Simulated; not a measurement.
**triplet C2H7BO at 6 levels**

Wanted: a comparison of 6 runs (U-r2SCAN0/def2-SVP, UCAM-B3LYP/def2-SVP, UPBE/def2-SVP, USVWN5/def2-SVP, RPA@PBE0/def2-SVP, UBCCD(T)/def2-SVP) of triplet C2H7BO. 

Program for the calculation: unnamed code.

62 further runs of the same task are left out: 62 set aside as unsound or not needed.

## (1) Starting point

The species is C2H7BO (11 atoms), meant as a triplet with charge 0. SMILES of the parent species: `CCBO`. Geometry: relaxed at PBE0-D4/def2-TZVP. This is one conformer, not always the lowest. That shape belongs to the parent species and isn't relaxed for this state.

Bond lengths: C1–C2 1.528 Å, C2–B3 1.569 Å, B3–O4 1.355 Å, C1–H5 1.093 Å, C1–H6 1.092 Å, C1–H7 1.093 Å, C2–H8 1.098 Å, C2–H9 1.101 Å, B3–H10 1.202 Å, O4–H11 0.962 Å. Some angles: C1–C2–B3 114.3°, C2–B3–O4 123.5°, C1–C2–H8 110.4°, C1–C2–H9 108.7°, B3–C2–H8 111.8°, B3–C2–H9 105.8°, C2–C1–H5 111.4°, C2–C1–H6 111.9°, C2–C1–H7 111.0°, C2–B3–H10 121.4°.

## (2) A single-point energy at U-r2SCAN0/def2-SVP (run 1)

Contents of job.yaml:

```yaml
crystal:
  periodic: [false, false, false]
  atoms:
    - {symbol: C, position_ang: [-0.556200, 1.314000, 0.194100]}
    - {symbol: C, position_ang: [-0.148100, -0.126400, 0.498700]}
    - {symbol: B, position_ang: [0.844200, -0.749700, -0.545000]}
    - {symbol: O, position_ang: [0.775200, -2.034600, -0.968200]}
    - {symbol: H, position_ang: [-1.123600, 1.378600, -0.737900]}
    - {symbol: H, position_ang: [-1.178100, 1.737200, 0.986300]}
    - {symbol: H, position_ang: [0.322300, 1.954000, 0.082400]}
    - {symbol: H, position_ang: [-1.037300, -0.754700, 0.640300]}
    - {symbol: H, position_ang: [0.380300, -0.147700, 1.464300]}
    - {symbol: H, position_ang: [1.748300, -0.108300, -1.010000]}
    - {symbol: H, position_ang: [0.038500, -2.519500, -0.584400]}
basis:
  gaussian: {orbitals: def2-SVP}
magnetization: {spin_polarized: true, initial_magnetization: 2}
hamiltonian: {xc: {name: r2SCAN0}}
accuracy: high
output: {orbitals: {seedname: orbitals}}
```

The run is started by

```sh
$ dft run job.yaml --threads 1 --pin off --max-ram 3480MiB --events-out events.jsonl --progress --plain --runs-dir runs
```

What it wrote:

```text
Warning: RAYON_NUM_THREADS=1 ignored (pool sized by the plan → 1); use --threads N
Functional definition: r2SCAN0
  name "r2SCAN0"
  parameter a = 0.25
  parameter k0 = 0.174
  parameter k1 = 0.065
  parameter a1 = 4.9479
  exchange = (1 - a)*r2scan_x(k0 = k0, k1 = k1, a1 = a1) + a*exact_x
  correlation = r2scan_c
2237 factors; integrals over basis functions are off by at most 7.9e-9 eV
mean field evaluation 1: about -4893.5054 eV, gradient 3.6e1 eV
mean field evaluation 2: about -4891.7299 eV, gradient 4.3e1 eV
mean field evaluation 4: about -4899.4408 eV, gradient 2.1e0 eV
mean field evaluation 8: about -4899.7203 eV, gradient 1.8e-1 eV
mean field evaluation 16: about -4899.7208 eV, gradient 1.3e-3 eV
mean field evaluation 32: about -4899.7208 eV, gradient 2.1e-7 eV
mean field -4899.72078291 eV, -180.0614176219 hartree, gradient 4.4e-8 eV, S^2 2.006991; 2 other end points of the search recorded, 0 dependent functions left out
reference -4899.72078456 eV, -180.0614176824 hartree; 17, 15 occupied and 74, 76 virtual orbitals, 2237 factors
Total energy: -4899.72078456 eV, -180.0614176824 hartree
```

Wall time 34 s (1 thread of Arm Neoverse V1, shared host); peak memory 0.55 GiB.

## (3) A single-point energy at UCAM-B3LYP/def2-SVP (run 2)

Contents of molecule.yaml:

```yaml
crystal:
  periodic: [false, false, false]
  atoms:
    - {symbol: C, position_ang: [-0.556200, 1.314000, 0.194100]}
    - {symbol: C, position_ang: [-0.148100, -0.126400, 0.498700]}
    - {symbol: B, position_ang: [0.844200, -0.749700, -0.545000]}
    - {symbol: O, position_ang: [0.775200, -2.034600, -0.968200]}
    - {symbol: H, position_ang: [-1.123600, 1.378600, -0.737900]}
    - {symbol: H, position_ang: [-1.178100, 1.737200, 0.986300]}
    - {symbol: H, position_ang: [0.322300, 1.954000, 0.082400]}
    - {symbol: H, position_ang: [-1.037300, -0.754700, 0.640300]}
    - {symbol: H, position_ang: [0.380300, -0.147700, 1.464300]}
    - {symbol: H, position_ang: [1.748300, -0.108300, -1.010000]}
    - {symbol: H, position_ang: [0.038500, -2.519500, -0.584400]}
basis:
  gaussian:
    orbitals: def2-SVP
magnetization:
  spin_polarized: true
  initial_magnetization: 2
hamiltonian:
  xc: {name: CAM-B3LYP}
accuracy: high
output: {orbitals: {seedname: orbitals}}
```

The run is started by

```sh
$ dft run molecule.yaml --threads 1 --pin off --max-ram 3480MiB --events-out events.jsonl --progress --plain --runs-dir runs
```

What it wrote:

```text
Warning: RAYON_NUM_THREADS=1 ignored (pool sized by the plan → 1); use --threads N
Functional definition: CAM-B3LYP
  name "CAM-B3LYP"
  parameter alpha = 0.19
  parameter beta = 0.46
  parameter omega = 0.33/bohr
  parameter ac = 0.81
  exchange = (1 - alpha - beta)*b88_x + beta*b88_x_sr(omega) + alpha*exact_x + beta*exact_x_lr(omega)
  correlation = (1 - ac)*vwn5_c + ac*lyp_c
2237 factors; integrals over basis functions are off by at most 7.9e-9 eV
426 factors; integrals over basis functions are off by at most 2.4e-9 eV
mean field evaluation 1: about -4894.7488 eV, gradient 3.5e1 eV
mean field evaluation 2: about -4894.2382 eV, gradient 4.0e1 eV
mean field evaluation 4: about -4900.1849 eV, gradient 1.7e0 eV
mean field evaluation 8: about -4900.3997 eV, gradient 1.9e-1 eV
mean field evaluation 16: about -4900.4006 eV, gradient 6.9e-4 eV
mean field evaluation 32: about -4900.4006 eV, gradient 1.4e-6 eV
mean field -4900.40060672 eV, -180.0864006861 hartree, gradient 7.8e-8 eV, S^2 2.004591; 2 other end points of the search recorded, 0 dependent functions left out
reference -4900.40062742 eV, -180.0864014469 hartree; 17, 15 occupied and 74, 76 virtual orbitals, 2237 factors
Total energy: -4900.40062742 eV, -180.0864014469 hartree
```

Run time: 20 s. Hardware: 1 thread of Arm Neoverse V1, shared host; peak memory 0.46 GiB.

Runs 3 to 4 aren't shown in full; the table further down has their settings and results.

## (4) The energy at RPA@PBE0/def2-SVP (run 5)

job.yaml: that of step 2 with these lines changed.

```diff
@@ -15,6 +15,12 @@
 basis:
-  gaussian: {orbitals: def2-SVP}
-magnetization: {spin_polarized: true, initial_magnetization: 2}
-hamiltonian: {xc: {name: r2SCAN0}}
+  gaussian:
+    orbitals: def2-SVP
+magnetization:
+  spin_polarized: true
+  initial_magnetization: 2
+hamiltonian:
+  xc: {name: PBE0}
+correlation:
+  method: rpa
+  frozen_orbitals: {B: 1, C: 1, H: 0, O: 1}
 accuracy: high
-output: {orbitals: {seedname: orbitals}}
```

The run is started by

```sh
$ dft run job.yaml --threads 1 --pin off --max-ram 3480MiB --events-out events.jsonl --progress --plain --runs-dir runs
```

What it wrote:

```text
Warning: RAYON_NUM_THREADS=1 ignored (pool sized by the plan → 1); use --threads N
Functional definition: PBE0
  name "PBE0"
  parameter a = 0.25
  parameter kappa = 0.804
  parameter beta = 0.06672455060314922
  exchange = (1 - a)*pbe_x(kappa = kappa, mu = beta*pi^2/3) + a*exact_x
  correlation = pbe_c(beta = beta)
2237 factors; integrals over basis functions are off by at most 7.9e-9 eV
mean field evaluation 1: about -4890.4578 eV, gradient 3.8e1 eV
mean field evaluation 2: about -4890.7451 eV, gradient 3.8e1 eV
mean field evaluation 4: about -4897.0489 eV, gradient 7.7e0 eV
mean field evaluation 8: about -4897.2969 eV, gradient 9.1e-1 eV
mean field evaluation 16: about -4897.3017 eV, gradient 2.4e-3 eV
mean field evaluation 32: about -4897.3017 eV, gradient 5.6e-7 eV
mean field -4897.30173420 eV, -179.9725192215 hartree, gradient 6.4e-8 eV, S^2 2.004022; 2 other end points of the search recorded, 0 dependent functions left out
4 core orbitals not correlated: weight in the atoms' cores, before any rotation towards them, 1.000 or more for the frozen orbitals, at most 0.000 for the correlated occupied ones
reference -4870.96824137 eV, -179.0047812096 hartree; 13, 11 occupied and 74, 76 virtual orbitals, 2237 factors
Total energy: -4894.42612938 eV, -179.8668426935 hartree
```

It took 27 s on 1 thread of Arm Neoverse V1, shared host; peak memory 0.46 GiB.

## (5) The energy at UBCCD(T)/def2-SVP (run 6)

Contents of job.yaml:

```yaml
crystal:
  periodic: [false, false, false]
  atoms:
    - symbol: C
      position_ang: [-0.556200, 1.314000, 0.194100]
    - symbol: C
      position_ang: [-0.148100, -0.126400, 0.498700]
    - symbol: B
      position_ang: [0.844200, -0.749700, -0.545000]
    - symbol: O
      position_ang: [0.775200, -2.034600, -0.968200]
    - symbol: H
      position_ang: [-1.123600, 1.378600, -0.737900]
    - symbol: H
      position_ang: [-1.178100, 1.737200, 0.986300]
    - symbol: H
      position_ang: [0.322300, 1.954000, 0.082400]
    - symbol: H
      position_ang: [-1.037300, -0.754700, 0.640300]
    - symbol: H
      position_ang: [0.380300, -0.147700, 1.464300]
    - symbol: H
      position_ang: [1.748300, -0.108300, -1.010000]
    - symbol: H
      position_ang: [0.038500, -2.519500, -0.584400]
basis:
  gaussian:
    orbitals: def2-SVP
magnetization:
  spin_polarized: true
  initial_magnetization: 2
correlation:
  method: bccd_t
  frozen_orbitals: {B: 1, C: 1, H: 0, O: 1}
accuracy: high
scf:
  omitted_lower_state_checks: [cluster_reference, increment]
```

The run is started by

```sh
$ dft run job.yaml --threads 1 --pin off --max-ram 3480MiB --events-out events.jsonl --progress --plain --runs-dir runs
```

What it wrote:

```text
Warning: RAYON_NUM_THREADS=1 ignored (pool sized by the plan → 1); use --threads N
Functional definition: HF
  name "HF"
  exchange = exact_x
  correlation = 0
these checks for a lower state are left out or cut short: cluster_reference, increment
2237 factors; integrals over basis functions are off by at most 7.9e-9 eV
mean field evaluation 1: about -4867.9101 eV, gradient 2.5e1 eV
mean field evaluation 2: about -4868.0144 eV, gradient 2.5e1 eV
mean field evaluation 4: about -4871.4261 eV, gradient 3.6e0 eV
mean field evaluation 8: about -4871.5854 eV, gradient 2.5e-1 eV
mean field evaluation 16: about -4871.5894 eV, gradient 2.6e-8 eV
mean field evaluation 32: about -4871.1035 eV, gradient 3.1e-1 eV
mean field -4871.58943090 eV, -179.0276095035 hartree, gradient 3.9e-8 eV, S^2 2.012961; 5 other end points of the search recorded, 0 dependent functions left out
4 core orbitals not correlated: weight in the atoms' cores, before any rotation towards them, 1.000 or more for the frozen orbitals, at most 0.000 for the correlated occupied ones
reference -4871.58943090 eV, -179.0276095035 hartree; 13, 11 occupied and 74, 76 virtual orbitals, 2237 factors
second order -15.24698543 eV of doubles, -0.00000000 eV of singles
cycle   1  -16.03476645 eV  change   -7.9e-1 eV  update   1.1e-1
cycle   2  -16.44819315 eV  change   -4.1e-1 eV  update   3.8e-2
cycle   3  -16.60054928 eV  change   -1.5e-1 eV  update   3.3e-2
cycle   4  -16.59925135 eV  change    1.3e-3 eV  update   1.8e-2
cycle   5  -16.58140069 eV  change    1.8e-2 eV  update   1.1e-2
cycle   6  -16.57605619 eV  change    5.3e-3 eV  update   5.1e-3
cycle   7  -16.57495091 eV  change    1.1e-3 eV  update   2.4e-3
cycle   8  -16.57602008 eV  change   -1.1e-3 eV  update   1.4e-3
cycle   9  -16.57684440 eV  change   -8.2e-4 eV  update   6.7e-4
cycle  10  -16.57653216 eV  change    3.1e-4 eV  update   4.2e-4
cycle  11  -16.57655113 eV  change   -1.9e-5 eV  update   2.7e-4
cycle  12  -16.57687642 eV  change   -3.3e-4 eV  update   1.7e-4
cycle  13  -16.57674869 eV  change    1.3e-4 eV  update   1.1e-4
cycle  14  -16.57679684 eV  change   -4.8e-5 eV  update   6.8e-5
cycle  15  -16.57675979 eV  change    3.7e-5 eV  update   3.9e-5
cycle  16  -16.57675932 eV  change    4.7e-7 eV  update   2.1e-5
cycle  17  -16.57676840 eV  change   -9.1e-6 eV  update   1.2e-5
cycle  18  -16.57676800 eV  change    4.0e-7 eV  update   7.4e-6
cycle  19  -16.57676512 eV  change    2.9e-6 eV  update   4.2e-6
cycle  20  -16.57676358 eV  change    1.5e-6 eV  update   2.7e-6
cycle  21  -16.57676332 eV  change    2.6e-7 eV  update   2.0e-6
cycle  22  -16.57676385 eV  change   -5.2e-7 eV  update   1.5e-6
cycle  23  -16.57676405 eV  change   -2.1e-7 eV  update   1.0e-6
cycle  24  -16.57676419 eV  change   -1.4e-7 eV  update   6.3e-7
cycle  25  -16.57676403 eV  change    1.7e-7 eV  update   3.6e-7
cycle  26  -16.57676399 eV  change    3.3e-8 eV  update   2.2e-7
cycle  27  -16.57676404 eV  change   -5.0e-8 eV  update   1.4e-7
cycle  28  -16.57676403 eV  change    1.1e-8 eV  update   8.3e-8
cycle  29  -16.57676400 eV  change    2.7e-8 eV  update   5.5e-8
cycle  30  -16.57676401 eV  change   -1.0e-9 eV  update   3.9e-8
cycle  31  -16.57676395 eV  change    5.9e-8 eV  update   1.0e-7
cycle  32  -16.57676396 eV  change   -9.3e-9 eV  update   3.1e-8
cycle  33  -16.57676395 eV  change    3.8e-9 eV  update   1.5e-8
cycle  34  -16.57676395 eV  change   -2.3e-9 eV  update   1.0e-8
cycle  35  -16.57676395 eV  change    2.2e-9 eV  update   6.3e-9
cycle  36  -16.57676395 eV  change  -2.3e-10 eV  update   3.8e-9
cycle  37  -16.57676395 eV  change   7.2e-10 eV  update   2.3e-9
perturbative correction -0.53415834 eV, -0.0196299568 hartree
Total energy: -4888.70035318 eV, -179.6564242994 hartree
Checks for a lower state left out: cluster_reference, increment
```

Wall time 3 min (1 thread of Arm Neoverse V1, shared host); peak memory 1.7 GiB.

## (6) All runs side by side

| run | level | frozen core orbitals | energy (Eh) | HOMO energy (eV) | ⟨S²⟩ | wall time |
| --- | --- | --- | --- | --- | --- | --- |
| 1 | U-r2SCAN0/def2-SVP | – | -180.061418 | -2.38 | 2.007 | 34 s |
| 2 | UCAM-B3LYP/def2-SVP | – | -180.086401 | -3.33 | 2.005 | 20 s |
| 3 | UPBE/def2-SVP | – | -179.956741 | -1.06 | 2.002 | 15 s |
| 4 | USVWN5/def2-SVP | – | -178.606340 | -1.08 | 2.002 | 7.5 s |
| 5 | RPA@PBE0/def2-SVP | 4 | -179.866843 | – | 2.004 | 27 s |
| 6 | UBCCD(T)/def2-SVP | 4 | -179.656424 | – | 2.013 | 3 min |

## (7) Results

```
                                          quantity          value
                               run 6: total energy  -179.65642 Eh
run 6: correlation energy (4 core orbitals frozen)     -628.8 mEh
                             run 6: (T) correction     -19.63 mEh
          run 6: ⟨S²⟩ of the reference determinant          2.013
```

What this shows: Totals of different functionals can't be ranked against each other. All runs together took 4.7 min, the longest 3 min.
